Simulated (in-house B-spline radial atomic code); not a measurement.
# Au³⁺: a fraction of an electron removed from 4d

How does the fractional-occupation HF energy of Au³⁺ change when part of an electron is removed from 4d?

Method: scalar-relativistic (spin-free one-electron X2C) Hartree-Fock (fractional occupations), spin-polarised, spherical fractional occupations, Fermi nucleus, basis-set limit. Code: in-house B-spline radial atomic code version 1.

## Step 1: Starting point

* element: gold (Z = 79)
* charge: +3
* electrons: 76
* configuration: [Xe] 4f14 5d8
* Hamiltonian: scalar-relativistic (X2C)
* nucleus: Fermi, rms radius 5.437 fm

Outer shells as boxes (Hund's rule):

[Xe] 4f14 5d8
```
[Xe] core
4f [↑↓][↑↓][↑↓][↑↓][↑↓][↑↓][↑↓]
5d [↑↓][↑↓][↑↓][↑ ][↑ ]
```

Where spins are not typed, each open shell is filled with up spins first.

## Step 2: The start, at fraction 0

Input settings:

```ini
Z = 79
electrons = 76.0
configuration = [Xe] 4f14 5d8
hamiltonian = x2c
method = hf,
spin_polarised = True
nucleus = fermi
rms_radius = 5.4371
mass_number = 197
atomic_mass = 196.966570103
speed_of_light = 137.035999084
```

From the run's result record (rounded, not every field):

```text
{
  "status": "converged",
  "scf [iteration, energy, orbital gradient]": [
    [1, -19004.7852005, 0.709],
    [2, -19006.4149074, 0.079],
    [3, -19006.4866509, 0.0333],
    [4, -19006.4978459, 0.0151],
    [5, -19006.5006101, 0.0029],
    [6, -19006.5008167, 0.000717],
    [7, -19006.5008357, 0.000162],
    [8, -19006.5008368, 6.75e-05],
    [9, -19006.500837, 1.94e-05],
    [10, -19006.500837, 1.66e-06],
    [11, -19006.500837, 2.92e-07]
  ],
  "energy [hartree]": {"total": -19006.500837, "kinetic": 21844.1044978, "nuclear": -47806.7247162, "coulomb": 7318.99586799, "exact_exchange": -362.876486646},
  "orbitals [hartree, bohr; first row names the columns]": [
    ["name", "occ", "eps", "<r>", "<r^2>", "<1/r>", "r_max"],
    ["1s up", 1.0, -2984.1311, 0.016018, 0.00036232, 106.37, 0.0094348],
    ["1s down", 1.0, -2984.1317, 0.016018, 0.00036231, 106.37, 0.0094348],
    ["2s up", 1.0, -533.18038, 0.070215, 0.0059022, 25.001, 0.059942],
    ["2s down", 1.0, -533.16724, 0.070215, 0.0059021, 25.001, 0.059941],
    ["2p up", 3.0, -463.00119, 0.063625, 0.0049674, 20.295, 0.049162],
    ["2p down", 3.0, -462.98738, 0.063624, 0.0049673, 20.295, 0.049161],
    ["3s up", 1.0, -129.41488, 0.18293, 0.038425, 8.9817, 0.16953],
    ["3s down", 1.0, -129.41112, 0.18292, 0.038422, 8.982, 0.16953],
    ["3p up", 3.0, -108.63219, 0.18401, 0.039393, 7.7422, 0.1685],
    ["3p down", 3.0, -108.62755, 0.184, 0.039389, 7.7424, 0.16849],
    ["3d up", 5.0, -85.417409, 0.1677, 0.032949, 7.1516, 0.13758],
    ["3d down", 5.0, -85.405407, 0.16771, 0.032954, 7.151, 0.13759],
    ["4s up", 1.0, -30.523301, 0.40697, 0.18698, 3.7203, 0.38324],
    ["4s down", 1.0, -30.507382, 0.40703, 0.18702, 3.7192, 0.38328],
    ["4p up", 3.0, -23.561911, 0.43168, 0.21189, 3.2635, 0.40205],
    ["4p down", 3.0, -23.545458, 0.43173, 0.21191, 3.2625, 0.40212],
    ["4d up", 5.0, -14.849904, 0.45748, 0.24181, 2.8963, 0.41084],
    ["4d down", 5.0, -14.824709, 0.45767, 0.24197, 2.8944, 0.41106],
    ["5s up", 1.0, -6.1024269, 0.94082, 0.99207, 1.4557, 0.85719],
    ["5s down", 1.0, -5.9787751, 0.93534, 0.9806, 1.4673, 0.85387],
    ["5p up", 3.0, -4.1643455, 1.0694, 1.2891, 1.2349, 0.95487],
    ["5p down", 3.0, -3.9892849, 1.0647, 1.2784, 1.2431, 0.95072],
    ["4f up", 7.0, -5.1847792, 0.49603, 0.29705, 2.4656, 0.37739],
    ["4f down", 7.0, -5.1686601, 0.4942, 0.29421, 2.4709, 0.37728],
    ["5d up", 5.0, -1.7912048, 1.4118, 2.2945, 0.91527, 1.1778],
    ["5d down", 3.0, -1.4626787, 1.4673, 2.5008, 0.88438, 1.1939]
  ],
  "sum_r [bohr^k]": {"-1": 628.5481, "1": 38.35178, "2": 37.5385}
}
```

Wall time 0.45 s (1 thread, shared host).

## Step 3: 0.06 electron removed from 4d

Changes to the settings of step 2:

```diff
@@ -1,4 +1,4 @@
 Z = 79
-electrons = 76.0
-configuration = [Xe] 4f14 5d8
+electrons = 75.94
+configuration = [Kr] 4d9.94 4f14 5s2 5p6 5d8
 hamiltonian = x2c
```

Main fields:

```text
{
  "status": "converged",
  "scf [iteration, energy, orbital gradient]": [
    [1, -19003.8060842, 0.708],
    [2, -19005.509645, 0.0848],
    [3, -19005.594924, 0.0345],
    [4, -19005.6070503, 0.0155],
    [5, -19005.6099537, 0.00298],
    [6, -19005.6101694, 0.000717],
    [7, -19005.6101884, 0.000165],
    [8, -19005.6101894, 8.07e-05],
    [9, -19005.6101897, 1.94e-05],
    [10, -19005.6101897, 1.8e-06],
    [11, -19005.6101897, 2.84e-07]
  ],
  "energy [hartree]": {"total": -19005.6101897, "kinetic": 21843.2428139, "nuclear": -47800.2238723, "coulomb": 7314.05381768, "exact_exchange": -362.682948906},
  "orbitals [hartree, bohr; first row names the columns]": [
    ["name", "occ", "eps", "<r>"],
    ["1s up", 1.0, -2984.2146, 0.016018],
    ["1s down", 1.0, -2984.2151, 0.016018],
    ["2s up", 1.0, -533.26499, 0.070215],
    ["2s down", 1.0, -533.24794, 0.070214],
    ["2p up", 3.0, -463.08607, 0.063625],
    ["2p down", 3.0, -463.06817, 0.063623],
    ["3s up", 1.0, -129.49161, 0.18293],
    ["3s down", 1.0, -129.48597, 0.18292],
    ["3p up", 3.0, -108.70912, 0.184],
    ["3p down", 3.0, -108.70226, 0.18399],
    ["3d up", 5.0, -85.495925, 0.16769],
    ["3d down", 5.0, -85.479417, 0.16771],
    ["4s up", 1.0, -30.594952, 0.4069],
    ["4s down", 1.0, -30.566049, 0.40696],
    ["4p up", 3.0, -23.632159, 0.43157],
    ["4p down", 3.0, -23.600361, 0.43165],
    ["4d up", 5.0, -14.918849, 0.45728],
    ["4d down", 4.94, -14.863567, 0.45759],
    ["4f up", 7.0, -5.2514116, 0.49537],
    ["4f down", 7.0, -5.2264074, 0.49369],
    ["5s up", 1.0, -6.1497726, 0.9398],
    ["5s down", 1.0, -6.0239974, 0.93448],
    ["5p up", 3.0, -4.2080333, 1.0678],
    ["5p down", 3.0, -4.0312473, 1.0632],
    ["5d up", 5.0, -1.8276881, 1.4063],
    ["5d down", 3.0, -1.4973029, 1.461]
  ],
  "sum_r [bohr^k]": {"-1": 628.466, "1": 38.25657, "2": 37.31859},
  "energy_minus_base [hartree]": 0.890647283
}
```

It took 0.33 s on 1 thread, shared host.

energy_minus_base is the energy less that of the reference run.

## Step 4: 0.13 electron removed from 4d

Changes to the settings of step 3:

```diff
@@ -1,4 +1,4 @@
 Z = 79
-electrons = 75.94
-configuration = [Kr] 4d9.94 4f14 5s2 5p6 5d8
+electrons = 75.87
+configuration = [Kr] 4d9.87 4f14 5s2 5p6 5d8
 hamiltonian = x2c
```

Main fields:

```text
{
  "status": "converged",
  "scf [iteration, energy, orbital gradient]": [
    [1, -19002.6523522, 0.708],
    [2, -19004.4445114, 0.0913],
    [3, -19004.5515813, 0.0359],
    [4, -19004.5648314, 0.016],
    [5, -19004.5678984, 0.00306],
    [6, -19004.5681246, 0.000719],
    [7, -19004.5681434, 0.000169],
    [8, -19004.5681444, 8.51e-05],
    [9, -19004.5681447, 1.89e-05],
    [10, -19004.5681447, 1.91e-06],
    [11, -19004.5681447, 2.74e-07]
  ],
  "energy [hartree]": {"total": -19004.5681447, "kinetic": 21842.2347124, "nuclear": -47792.613211, "coulomb": 7308.26907135, "exact_exchange": -362.458717516},
  "orbitals [hartree, bohr; first row names the columns]": [
    ["name", "occ", "eps", "<r>"],
    ["1s up", 1.0, -2984.3124, 0.016019],
    ["1s down", 1.0, -2984.3128, 0.016018],
    ["2s up", 1.0, -533.36404, 0.070215],
    ["2s down", 1.0, -533.34244, 0.070214],
    ["2p up", 3.0, -463.18543, 0.063624],
    ["2p down", 3.0, -463.16277, 0.063623],
    ["3s up", 1.0, -129.58147, 0.18292],
    ["3s down", 1.0, -129.57362, 0.18291],
    ["3p up", 3.0, -108.7992, 0.184],
    ["3p down", 3.0, -108.78975, 0.18398],
    ["3d up", 5.0, -85.587865, 0.16769],
    ["3d down", 5.0, -85.566099, 0.16771],
    ["4s up", 1.0, -30.678852, 0.40683],
    ["4s down", 1.0, -30.634802, 0.40689],
    ["4p up", 3.0, -23.71442, 0.43145],
    ["4p down", 3.0, -23.664719, 0.43155],
    ["4d up", 5.0, -14.99959, 0.45704],
    ["4d down", 4.87, -14.909195, 0.45749],
    ["4f up", 7.0, -5.3294739, 0.49462],
    ["4f down", 7.0, -5.294097, 0.4931],
    ["5s up", 1.0, -6.2052743, 0.93861],
    ["5s down", 1.0, -6.077016, 0.93348],
    ["5p up", 3.0, -4.2592587, 1.0658],
    ["5p down", 3.0, -4.080453, 1.0615],
    ["5d up", 5.0, -1.8705209, 1.4],
    ["5d down", 3.0, -1.537957, 1.4539]
  ],
  "sum_r [bohr^k]": {"-1": 628.3698, "1": 38.14651, "2": 37.06674},
  "energy_minus_base [hartree]": 1.93269225
}
```

It took 0.33 s on 1 thread, shared host.

## Step 5: 0.3 electron removed from 4d

Changes to the settings of step 4:

```diff
@@ -1,4 +1,4 @@
 Z = 79
-electrons = 75.87
-configuration = [Kr] 4d9.87 4f14 5s2 5p6 5d8
+electrons = 75.7
+configuration = [Kr] 4d9.7 4f14 5s2 5p6 5d8
 hamiltonian = x2c
```

Main fields:

```text
{
  "status": "converged",
  "scf [iteration, energy, orbital gradient]": [
    [1, -18999.7944585, 0.707],
    [2, -19001.8196221, 0.11],
    [3, -19002.0041103, 0.0392],
    [4, -19002.0203267, 0.017],
    [5, -19002.0238071, 0.00327],
    [6, -19002.0240585, 0.000725],
    [7, -19002.0240765, 0.000206],
    [8, -19002.0240778, 9.78e-05],
    [9, -19002.0240782, 1.77e-05],
    [10, -19002.0240782, 2.15e-06],
    [11, -19002.0240782, 2.49e-07]
  ],
  "energy [hartree]": {"total": -19002.0240782, "kinetic": 21839.7737479, "nuclear": -47774.0139765, "coulomb": 7294.13735505, "exact_exchange": -361.921204646},
  "orbitals [hartree, bohr; first row names the columns]": [
    ["name", "occ", "eps", "<r>"],
    ["1s up", 1.0, -2984.5515, 0.016019],
    ["1s down", 1.0, -2984.5515, 0.016018],
    ["2s up", 1.0, -533.6061, 0.070214],
    ["2s down", 1.0, -533.57342, 0.070213],
    ["2p up", 3.0, -463.42826, 0.063624],
    ["2p down", 3.0, -463.39399, 0.063621],
    ["3s up", 1.0, -129.80117, 0.18292],
    ["3s down", 1.0, -129.78799, 0.1829],
    ["3p up", 3.0, -109.01946, 0.18399],
    ["3p down", 3.0, -109.00373, 0.18397],
    ["3d up", 5.0, -85.812628, 0.16767],
    ["3d down", 5.0, -85.7781, 0.1677],
    ["4s up", 1.0, -30.883961, 0.40663],
    ["4s down", 1.0, -30.803129, 0.40671],
    ["4p up", 3.0, -23.915537, 0.43116],
    ["4p down", 3.0, -23.822352, 0.43132],
    ["4d up", 5.0, -15.197018, 0.45648],
    ["4d down", 4.7, -15.021298, 0.45725],
    ["4f up", 7.0, -5.5204809, 0.49281],
    ["4f down", 7.0, -5.4598841, 0.49168],
    ["5s up", 1.0, -6.3412266, 0.93573],
    ["5s down", 1.0, -6.2069129, 0.93104],
    ["5p up", 3.0, -4.3847887, 1.0611],
    ["5p down", 3.0, -4.2010487, 1.0574],
    ["5d up", 5.0, -1.9757281, 1.3852],
    ["5d down", 3.0, -1.6378307, 1.437]
  ],
  "sum_r [bohr^k]": {"-1": 628.1349, "1": 37.88365, "2": 36.47511},
  "energy_minus_base [hartree]": 4.47675879
}
```

Wall time 0.32 s (1 thread, shared host).

## Step 6: 0.49 electron removed from 4d

Changes to the settings of step 5:

```diff
@@ -1,4 +1,4 @@
 Z = 79
-electrons = 75.7
-configuration = [Kr] 4d9.7 4f14 5s2 5p6 5d8
+electrons = 75.51
+configuration = [Kr] 4d9.51 4f14 5s2 5p6 5d8
 hamiltonian = x2c
```

Main fields:

```text
{
  "status": "converged",
  "scf [iteration, energy, orbital gradient]": [
    [1, -18996.5170249, 0.707],
    [2, -18998.8278867, 0.13],
    [3, -18999.1338, 0.0426],
    [4, -18999.153711, 0.0181],
    [5, -18999.157666, 0.0036],
    [6, -18999.1579444, 0.000762],
    [7, -18999.1579611, 0.000306],
    [8, -18999.1579634, 9.86e-05],
    [9, -18999.1579637, 1.64e-05],
    [10, -18999.1579637, 2.27e-06],
    [11, -18999.1579637, 2.22e-07]
  ],
  "energy [hartree]": {"total": -18999.1579637, "kinetic": 21837.0015922, "nuclear": -47753.0361127, "coulomb": 7278.20892969, "exact_exchange": -361.332372891},
  "orbitals [hartree, bohr; first row names the columns]": [
    ["name", "occ", "eps", "<r>"],
    ["1s up", 1.0, -2984.8211, 0.016019],
    ["1s down", 1.0, -2984.8207, 0.016019],
    ["2s up", 1.0, -533.87912, 0.070214],
    ["2s down", 1.0, -533.83403, 0.070212],
    ["2p up", 3.0, -463.70212, 0.063623],
    ["2p down", 3.0, -463.65487, 0.06362],
    ["3s up", 1.0, -130.04915, 0.18291],
    ["3s down", 1.0, -130.03001, 0.18289],
    ["3p up", 3.0, -109.26805, 0.18399],
    ["3p down", 3.0, -109.24532, 0.18395],
    ["3d up", 5.0, -86.066259, 0.16766],
    ["3d down", 5.0, -86.017472, 0.1677],
    ["4s up", 1.0, -31.115405, 0.40642],
    ["4s down", 1.0, -30.993472, 0.40652],
    ["4p up", 3.0, -24.142499, 0.43083],
    ["4p down", 3.0, -24.000708, 0.43106],
    ["4d up", 5.0, -15.419865, 0.45586],
    ["4d down", 4.51, -15.148691, 0.45697],
    ["4f up", 7.0, -5.7362912, 0.49083],
    ["4f down", 7.0, -5.6474591, 0.49011],
    ["5s up", 1.0, -6.4950638, 0.93253],
    ["5s down", 1.0, -6.3539424, 0.92833],
    ["5p up", 3.0, -4.5269204, 1.0558],
    ["5p down", 3.0, -4.3376183, 1.0529],
    ["5d up", 5.0, -2.0952532, 1.3692],
    ["5d down", 3.0, -1.7513237, 1.4192]
  ],
  "sum_r [bohr^k]": {"-1": 627.8698, "1": 37.59684, "2": 35.84491},
  "energy_minus_base [hartree]": 7.34287326
}
```

Wall time 0.32 s (1 thread, shared host).

## Step 7: 0.5 electron removed from 4d

Changes to the settings of step 6:

```diff
@@ -1,4 +1,4 @@
 Z = 79
-electrons = 75.51
-configuration = [Kr] 4d9.51 4f14 5s2 5p6 5d8
+electrons = 75.5
+configuration = [Kr] 4d9.5 4f14 5s2 5p6 5d8
 hamiltonian = x2c
```

Main fields:

```text
{
  "status": "converged",
  "scf [iteration, energy, orbital gradient]": [
    [1, -18996.342026, 0.707],
    [2, -18998.6688269, 0.131],
    [3, -18998.9820442, 0.0427],
    [4, -18999.0021632, 0.0182],
    [5, -18999.0061437, 0.00362],
    [6, -18999.0064236, 0.000764],
    [7, -18999.0064402, 0.000312],
    [8, -18999.0064425, 9.84e-05],
    [9, -18999.0064429, 1.63e-05],
    [10, -18999.0064429, 2.28e-06],
    [11, -18999.0064429, 2.2e-07]
  ],
  "energy [hartree]": {"total": -18999.0064429, "kinetic": 21836.8550471, "nuclear": -47751.9265475, "coulomb": 7277.36679022, "exact_exchange": -361.301732683},
  "orbitals [hartree, bohr; first row names the columns]": [
    ["name", "occ", "eps", "<r>"],
    ["1s up", 1.0, -2984.8354, 0.016019],
    ["1s down", 1.0, -2984.835, 0.016019],
    ["2s up", 1.0, -533.89356, 0.070214],
    ["2s down", 1.0, -533.84781, 0.070212],
    ["2p up", 3.0, -463.7166, 0.063623],
    ["2p down", 3.0, -463.66867, 0.06362],
    ["3s up", 1.0, -130.06227, 0.18291],
    ["3s down", 1.0, -130.04282, 0.18289],
    ["3p up", 3.0, -109.28121, 0.18399],
    ["3p down", 3.0, -109.2581, 0.18395],
    ["3d up", 5.0, -86.079678, 0.16766],
    ["3d down", 5.0, -86.030141, 0.1677],
    ["4s up", 1.0, -31.127649, 0.40641],
    ["4s down", 1.0, -31.003553, 0.40651],
    ["4p up", 3.0, -24.154507, 0.43081],
    ["4p down", 3.0, -24.010158, 0.43105],
    ["4d up", 5.0, -15.431656, 0.45582],
    ["4d down", 4.5, -15.155455, 0.45696],
    ["4f up", 7.0, -5.7477163, 0.49073],
    ["4f down", 7.0, -5.6573968, 0.49003],
    ["5s up", 1.0, -6.5032144, 0.93236],
    ["5s down", 1.0, -6.3617335, 0.92819],
    ["5p up", 3.0, -4.5344533, 1.0556],
    ["5p down", 3.0, -4.3448571, 1.0527],
    ["5d up", 5.0, -2.1015996, 1.3684],
    ["5d down", 3.0, -1.7573506, 1.4182]
  ],
  "sum_r [bohr^k]": {"-1": 627.8558, "1": 37.58194, "2": 35.81259},
  "energy_minus_base [hartree]": 7.49439409
}
```

Run time: 0.31 s. Hardware: 1 thread, shared host.

## Step 8: 0.57 electron removed from 4d

Changes to the settings of step 7:

```diff
@@ -1,4 +1,4 @@
 Z = 79
-electrons = 75.5
-configuration = [Kr] 4d9.5 4f14 5s2 5p6 5d8
+electrons = 75.43
+configuration = [Kr] 4d9.43 4f14 5s2 5p6 5d8
 hamiltonian = x2c
```

Main fields:

```text
{
  "status": "converged",
  "scf [iteration, energy, orbital gradient]": [
    [1, -18995.1109863, 0.706],
    [2, -18997.5512106, 0.138],
    [3, -18997.9178237, 0.0439],
    [4, -18997.9394312, 0.0185],
    [5, -18997.9435906, 0.00374],
    [6, -18997.9438803, 0.00078],
    [7, -18997.9438964, 0.00035],
    [8, -18997.9438992, 9.7e-05],
    [9, -18997.9438995, 1.59e-05],
    [10, -18997.9438995, 2.3e-06],
    [11, -18997.9438995, 2.1e-07]
  ],
  "energy [hartree]": {"total": -18997.9438995, "kinetic": 21835.8274184, "nuclear": -47744.1444867, "coulomb": 7271.46140765, "exact_exchange": -361.088238796},
  "orbitals [hartree, bohr; first row names the columns]": [
    ["name", "occ", "eps", "<r>"],
    ["1s up", 1.0, -2984.9354, 0.016019],
    ["1s down", 1.0, -2984.9348, 0.016019],
    ["2s up", 1.0, -533.99484, 0.070214],
    ["2s down", 1.0, -533.94451, 0.070211],
    ["2p up", 3.0, -463.81819, 0.063623],
    ["2p down", 3.0, -463.76547, 0.063619],
    ["3s up", 1.0, -130.15431, 0.18291],
    ["3s down", 1.0, -130.13267, 0.18288],
    ["3p up", 3.0, -109.37347, 0.18398],
    ["3p down", 3.0, -109.34779, 0.18394],
    ["3d up", 5.0, -86.1738, 0.16765],
    ["3d down", 5.0, -86.11901, 0.1677],
    ["4s up", 1.0, -31.213533, 0.40633],
    ["4s down", 1.0, -31.074296, 0.40643],
    ["4p up", 3.0, -24.238735, 0.43069],
    ["4p down", 3.0, -24.076475, 0.43096],
    ["4d up", 5.0, -15.514369, 0.45559],
    ["4d down", 4.43, -15.202974, 0.45686],
    ["4f up", 7.0, -5.8278764, 0.49002],
    ["4f down", 7.0, -5.7271409, 0.48945],
    ["5s up", 1.0, -6.5604166, 0.93118],
    ["5s down", 1.0, -6.4164168, 0.92719],
    ["5p up", 3.0, -4.5873282, 1.0537],
    ["5p down", 3.0, -4.3956698, 1.051],
    ["5d up", 5.0, -2.1461784, 1.3627],
    ["5d down", 3.0, -1.7996867, 1.4119]
  ],
  "sum_r [bohr^k]": {"-1": 627.7575, "1": 37.47815, "2": 35.58865},
  "energy_minus_base [hartree]": 8.55693746
}
```

Wall time 0.32 s (1 thread, shared host).

## Step 9: 0.7 electron removed from 4d

Changes to the settings of step 8:

```diff
@@ -1,4 +1,4 @@
 Z = 79
-electrons = 75.43
-configuration = [Kr] 4d9.43 4f14 5s2 5p6 5d8
+electrons = 75.3
+configuration = [Kr] 4d9.3 4f14 5s2 5p6 5d8
 hamiltonian = x2c
```

Main fields:

```text
{
  "status": "converged",
  "scf [iteration, energy, orbital gradient]": [
    [1, -18992.7982279, 0.706],
    [2, -18995.4568689, 0.153],
    [3, -18995.9323993, 0.046],
    [4, -18995.9569213, 0.0191],
    [5, -18995.9614112, 0.00394],
    [6, -18995.9617186, 0.000813],
    [7, -18995.9617339, 0.00041],
    [8, -18995.9617377, 9.37e-05],
    [9, -18995.961738, 1.5e-05],
    [10, -18995.961738, 2.3e-06],
    [11, -18995.961738, 1.92e-07]
  ],
  "energy [hartree]": {"total": -18995.961738, "kinetic": 21833.9104821, "nuclear": -47729.6226381, "coulomb": 7260.44677062, "exact_exchange": -360.696352589},
  "orbitals [hartree, bohr; first row names the columns]": [
    ["name", "occ", "eps", "<r>"],
    ["1s up", 1.0, -2985.122, 0.016019],
    ["1s down", 1.0, -2985.1212, 0.016019],
    ["2s up", 1.0, -534.18383, 0.070213],
    ["2s down", 1.0, -534.12499, 0.07021],
    ["2p up", 3.0, -464.00776, 0.063622],
    ["2p down", 3.0, -463.94613, 0.063618],
    ["3s up", 1.0, -130.32611, 0.1829],
    ["3s down", 1.0, -130.30042, 0.18287],
    ["3p up", 3.0, -109.54569, 0.18398],
    ["3p down", 3.0, -109.51523, 0.18393],
    ["3d up", 5.0, -86.349479, 0.16764],
    ["3d down", 5.0, -86.284936, 0.16769],
    ["4s up", 1.0, -31.373828, 0.40618],
    ["4s down", 1.0, -31.206473, 0.40629],
    ["4p up", 3.0, -24.395946, 0.43046],
    ["4p down", 3.0, -24.200422, 0.43078],
    ["4d up", 5.0, -15.66877, 0.45517],
    ["4d down", 4.3, -15.29198, 0.45667],
    ["4f up", 7.0, -5.9775896, 0.4887],
    ["4f down", 7.0, -5.8574924, 0.48839],
    ["5s up", 1.0, -6.6673282, 0.92901],
    ["5s down", 1.0, -6.5186362, 0.92534],
    ["5p up", 3.0, -4.686185, 1.0501],
    ["5p down", 3.0, -4.49068, 1.0479],
    ["5d up", 5.0, -2.2296735, 1.3524],
    ["5d down", 3.0, -1.8789902, 1.4005]
  ],
  "sum_r [bohr^k]": {"-1": 627.5741, "1": 37.28776, "2": 35.18294},
  "energy_minus_base [hartree]": 10.539099
}
```

Run time: 0.32 s. Hardware: 1 thread, shared host.

(Continued in part 2 of 2.)
